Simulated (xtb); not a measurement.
# GFN0-xTB run of CH6BBrClP (SMILES [P@@H3+][B@H-](Br)CCl), part 2 of 2

xtb 6.7.1.

## 3. The triplet

mol.xyz

```xyz
11

P      0.70860     1.31940     0.07581
B     -0.59064    -0.02560    -0.45652
Br    -2.04204     0.79581     0.65891
C     -0.10330    -1.48181     0.06706
Cl    -1.16245    -2.80082    -0.54563
H      0.29645     2.60866    -0.17493
H      0.88756     1.40307     1.43908
H      2.04189     1.43411    -0.32084
H     -0.82501     0.06297    -1.61271
H     -0.11232    -1.58419     1.15516
H      0.90127    -1.73162    -0.28538
```

Run with:

```
$ xtb -u 2 --gfn 0 --grad -- mol.xyz > run.log
```

Log:

```text
* xtb version 6.7.1
   ID    Z sym.   atoms
    1   15 P      1
    2    5 B      2
    3   35 Br     3
    4    6 C      4
    5   17 Cl     5
    6    1 H      6-11

           -------------------------------------------------
          |                Calculation Setup                |
           -------------------------------------------------

          program call               : xtb -u 2 --gfn 0 --grad -- mol.xyz
          coordinate file            : mol.xyz
          omp threads                :                     1

           -------------------------------------------------
          |                 G F N 0 - x T B                 |
           -------------------------------------------------

      * Hamiltonian:
        H0-scaling (s, p, d)           2.000000    2.486800    2.270000
        zeta-weighting                 1.000000
      * Dispersion:
        s8                             2.850000
        a1                             0.800000
        a2                             4.600000
        s9                             0.000000
      * Repulsion:
        kExp                           1.500000
        rExp                           1.000000
      * Coulomb:
        alpha                          0.000000
        third order                    atomic
        anisotropic                    false
      * Polar bond correction:
        rad-shift                      0.053700
        strength                      -0.012900
        en-exp                         3.484700
        en-scale                       0.509700

          ...................................................
          :                      SETUP                      :
          :.................................................:
          :  # basis functions                  50          :
          :  # atomic orbitals                  47          :
          :  # shells                           25          :
          :  # electrons                        32          :
          :  electronic temp.          300.0000000     K    :
          :  accuracy                    1.0000000          :
          :  -> integral cutoff          0.2500000E+02      :
          :  -> integral neglect         0.1000000E-07      :
          ...................................................
  Checking positiv definite overlap ...  done.

         #    Occupation            Energy/Eh            Energy/eV
      -------------------------------------------------------------
         1        2.0000           -0.9715484             -26.4372
       ...           ...                  ...                  ...
        11        2.0000           -0.4594628             -12.5026
        12        2.0000           -0.4419093             -12.0250
        13        2.0000           -0.4364741             -11.8771
        14        2.0000           -0.4309298             -11.7262
        15        1.9803           -0.4170441             -11.3483
        16        1.0197           -0.4096246             -11.1465
        17        1.0000           -0.2324421              -6.3251 (HOMO)
        18                         -0.1939950              -5.2789 (LUMO)
        19                         -0.1916407              -5.2148
        20                         -0.1672976              -4.5524
        21                         -0.1412856              -3.8446
        22                         -0.1208922              -3.2896
       ...                                ...                  ...
        47                          0.9948840              27.0722
      -------------------------------------------------------------
                  HL-Gap            0.0384471 Eh            1.0462 eV
             Fermi-level            0.0000000 Eh            0.0000 eV

 EHT (total)                   0 d,  0 h,  0 min,  0.010 sec
 EHT setup                      ...        0 min,  0.000 sec (  1.711%)
 Coordination number            ...        0 min,  0.000 sec (  0.587%)
 EEQ model density              ...        0 min,  0.000 sec (  0.876%)
 D4 Dispersion                  ...        0 min,  0.000 sec (  2.297%)
 Integral evaluation            ...        0 min,  0.003 sec ( 31.903%)
 Cholesky factorization         ...        0 min,  0.000 sec (  1.198%)
 Zeroth order Hamiltonian       ...        0 min,  0.001 sec (  9.850%)
 Gradient calculation           ...        0 min,  0.005 sec ( 47.962%)

         :::::::::::::::::::::::::::::::::::::::::::::::::::::
         ::                     SUMMARY                     ::
         :::::::::::::::::::::::::::::::::::::::::::::::::::::
         :: total energy             -16.990599719472 Eh    ::
         :: gradient norm              0.159457001282 Eh/a0 ::
         :: HOMO-LUMO gap              1.046198431020 eV    ::
         ::.................................................::
         :: H0 energy                -17.039934617920 Eh    ::
         :: repulsion energy           0.116279379544 Eh    ::
         :: electrostat energy        -0.050368944097 Eh    ::
         :: -> Gsolv                   0.000000000000 Eh    ::
         ::    -> Gsasa                0.000000000000 Eh    ::
         ::    -> Gshift               0.000000000000 Eh    ::
         :: dispersion energy         -0.003737853002 Eh    ::
         :: short-range corr.         -0.012837683998 Eh    ::
         :: add. restraining           0.000000000000 Eh    ::
         :: total charge              -0.000000000000 e     ::
         :::::::::::::::::::::::::::::::::::::::::::::::::::::

           -------------------------------------------------
          |                Property Printout                |
           -------------------------------------------------

    * Orbital Energies and Occupations

         #    Occupation            Energy/Eh            Energy/eV
      -------------------------------------------------------------
         1        2.0000           -0.9715484             -26.4372
       ...           ...                  ...                  ...
         5        2.0000           -0.5400453             -14.6954
         6        2.0000           -0.5227480             -14.2247
         7        2.0000           -0.5100130             -13.8782
         8        2.0000           -0.5075426             -13.8109
         9        2.0000           -0.5067720             -13.7900
        10        2.0000           -0.4787661             -13.0279
        11        2.0000           -0.4594628             -12.5026
        12        2.0000           -0.4419093             -12.0250
        13        2.0000           -0.4364741             -11.8771
        14        2.0000           -0.4309298             -11.7262
        15        1.9803           -0.4170441             -11.3483
        16        1.0197           -0.4096246             -11.1465
        17        1.0000           -0.2324421              -6.3251 (HOMO)
        18                         -0.1939950              -5.2789 (LUMO)
        19                         -0.1916407              -5.2148
        20                         -0.1672976              -4.5524
        21                         -0.1412856              -3.8446
        22                         -0.1208922              -3.2896
        23                         -0.1041473              -2.8340
        24                         -0.0977246              -2.6592
        25                         -0.0947809              -2.5791
        26                         -0.0919505              -2.5021
        27                         -0.0710373              -1.9330
        28                         -0.0662989              -1.8041
       ...                                ...                  ...
        47                          0.9948840              27.0722
      -------------------------------------------------------------
                  HL-Gap            0.0384471 Eh            1.0462 eV
             Fermi-level            0.0000000 Eh            0.0000 eV

     #   Z          covCN         q      C6AA      α(0)
     1  15 P        4.493     0.265   152.401    22.121
     2   5 B        3.628    -0.161    39.469    10.100
     3  35 Br       1.440    -0.216   186.608    22.040
     4   6 C        3.663     0.012    23.039     6.962
     5  17 Cl       0.898    -0.192   103.153    15.525
     6   1 H        0.978    -0.002     3.083     2.744
     7   1 H        0.978    -0.005     3.137     2.768
     8   1 H        0.977    -0.026     3.544     2.942
     9   1 H        0.934     0.145     1.422     1.865
    10   1 H        0.924     0.104     1.752     2.070
    11   1 H        0.924     0.076     2.026     2.226

 Mol. C6AA /au·bohr⁶  :       3190.678969
 Mol. C8AA /au·bohr⁸  :     132045.317270
 Mol. α(0) /au        :         91.362164

Wiberg/Mayer (AO) data.
largest (>0.10) Wiberg bond orders for each atom

 ---------------------------------------------------------------------------
     #   Z sym  total        # sym  WBO       # sym  WBO       # sym  WBO
 ---------------------------------------------------------------------------
     1  15 P    3.957 --     7 H    0.944     6 H    0.940     8 H    0.930
                             2 B    0.587     3 Br   0.311     5 Cl   0.113
                             4 C    0.111
     2   5 B    3.078 --     9 H    0.837     4 C    0.810     3 Br   0.770
                             1 P    0.587
     3  35 Br   1.290 --     2 B    0.770     1 P    0.311
     4   6 C    3.789 --    11 H    0.980    10 H    0.978     5 Cl   0.833
                             2 B    0.810     1 P    0.111
     5  17 Cl   1.145 --     4 C    0.833     1 P    0.113
     6   1 H    0.960 --     1 P    0.940
     7   1 H    0.970 --     1 P    0.944
     8   1 H    0.970 --     1 P    0.930
     9   1 H    0.874 --     2 B    0.837
    10   1 H    1.033 --     4 C    0.978
    11   1 H    1.039 --     4 C    0.980
 ---------------------------------------------------------------------------

Topologies differ in total number of bonds
Writing topology from bond orders to xtbtopo.mol

 dipole moment from electron density (au)
     X       Y       Z
   2.0436   5.8973   1.1437  total (Debye):   16.128

           -------------------------------------------------
          | TOTAL ENERGY              -16.990599719472 Eh   |
          | GRADIENT NORM               0.159457001282 Eh/α |
          | HOMO-LUMO GAP               1.046198431020 eV   |
           -------------------------------------------------

------------------------------------------------------------------------
------------------------------------------------------------------------
 total:
 * wall-time:     0 d,  0 h,  0 min,  0.033 sec
 *  cpu-time:     0 d,  0 h,  0 min,  0.033 sec
 * ratio c/w:     1.000 speedup
 SCF:
 * wall-time:     0 d,  0 h,  0 min,  0.010 sec
 *  cpu-time:     0 d,  0 h,  0 min,  0.010 sec
 * ratio c/w:     1.000 speedup
```

Standard error:

```text
normal termination of xtb
```

Wall time 0.072 s (1 thread of Intel Xeon Platinum 8259CL at 2.50GHz (Skylake/Cascade Lake), shared host).

## 4. Summary of results

What follows sums up all 2 parts.

Level: GFN0-xTB.

```
                                        quantity         value
                           singlet: total energy  -17.16774 Eh
                          singlet: dipole moment        8.04 D
                            singlet: HOMO energy     -11.15 eV
                            singlet: LUMO energy      -6.33 eV
                          singlet: HOMO–LUMO gap       4.82 eV
                      singlet: dispersion energy  -9.81 kJ/mol
               singlet: largest force on an atom    0.824 eV/Å
         singlet: mean polarisability (D4 model)    91.4 bohr³
                           triplet: total energy  -16.99060 Eh
                          triplet: dipole moment       16.13 D
            triplet: HOMO energy (partly filled)      -6.33 eV
                            triplet: LUMO energy      -5.28 eV
                      triplet: dispersion energy  -9.81 kJ/mol
               triplet: largest force on an atom    5.802 eV/Å
         triplet: mean polarisability (D4 model)    91.4 bohr³
vertical energy of the triplet above the singlet      4.820 eV
```

**Reading.** The method runs without spin polarisation, so open shells lack the exchange term that lowers high spin: such gaps come out too high and can have the wrong sign. The largest force (singlet) is 0.82 eV/Å: the shape isn't a stationary point for this species at this level. At this shape the triplet lies 4.82 eV (465 kJ/mol) above the singlet.
